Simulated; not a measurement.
# Fe4N: the cost of one run

Computed with an electronic-structure code (DFT PBE, scalar-relativistic, plane waves, PAW, unless a step's input says otherwise).

## Step 1: The structure to begin with

The structure is cubic, space group Pm-3m (No. 221). Conventional cell: a = 3.787 Å, b = 3.787 Å, c = 3.787 Å, α = 90.00°, β = 90.00°, γ = 90.00°. Fe (site symmetry 4/mmm) is surrounded by 2 N at 1.89 Å. Around Fe (site symmetry m-3m) lie 12 Fe at 2.68 Å. N (site symmetry m-3m) has 6 Fe at 1.89 Å as nearest neighbours.

As a file:

```
CELL_PARAMETERS angstrom
3.78658 0.00000 0.00000
0.00000 3.78658 0.00000
0.00000 0.00000 3.78658
ATOMIC_POSITIONS crystal
Fe 0.00000 0.50000 0.50000
Fe 0.50000 0.50000 0.00000
Fe 0.50000 0.00000 0.50000
Fe 0.00000 0.00000 0.00000
N 0.50000 0.50000 0.50000
```

This cell comes from an earlier session at PBE: 10.859 Å³/atom at -0.01 GPa, on a 12×12×12 mesh.

## Step 2: Ferrimagnetic, in the cell as typed

File input.yaml:

```yaml
crystal:
  lattice:
    - [3.786584665, 0.0, 0.0]
    - [0.0, 3.786584665, 0.0]
    - [0.0, 0.0, 3.786584665]
  atoms:
    - { symbol: Fe, position: [0.0, 0.5, 0.5], spin: 2.5 }
    - { symbol: Fe, position: [0.5, 0.5, 0.0], spin: 2.5 }
    - { symbol: Fe, position: [0.5, 0.0, 0.5], spin: 2.5 }
    - { symbol: Fe, position: [0.0, 0.0, 0.0], spin: -2.5 }
    - { symbol: "N", position: [0.5, 0.5, 0.5] }
basis:
  ecutwfc: 420
  ecutrho_ratio: 4
kpoints:
  mp_grid: { grid: [12, 12, 12] }
hamiltonian:
  xc: pbe
scf:
  occupations: { method: gaussian, width: 0.05 }
  lower_state_search: "off"
output:
  forces: true
  stress: true
  eigenvalues: true
  populations: true
magnetization:
  spin_polarized: true
```

Run with:

```console
$ dft run input.yaml --threads 2 --pin off --max-ram 5120MiB --backend cpu --events-out ev --progress --plain --runs-dir out
```

**Question.** How long does this run take on 2 threads of Intel Xeon at 2.70GHz, shared host, and how much memory does it need?

About 41 s, with a peak of 0.6 GiB.
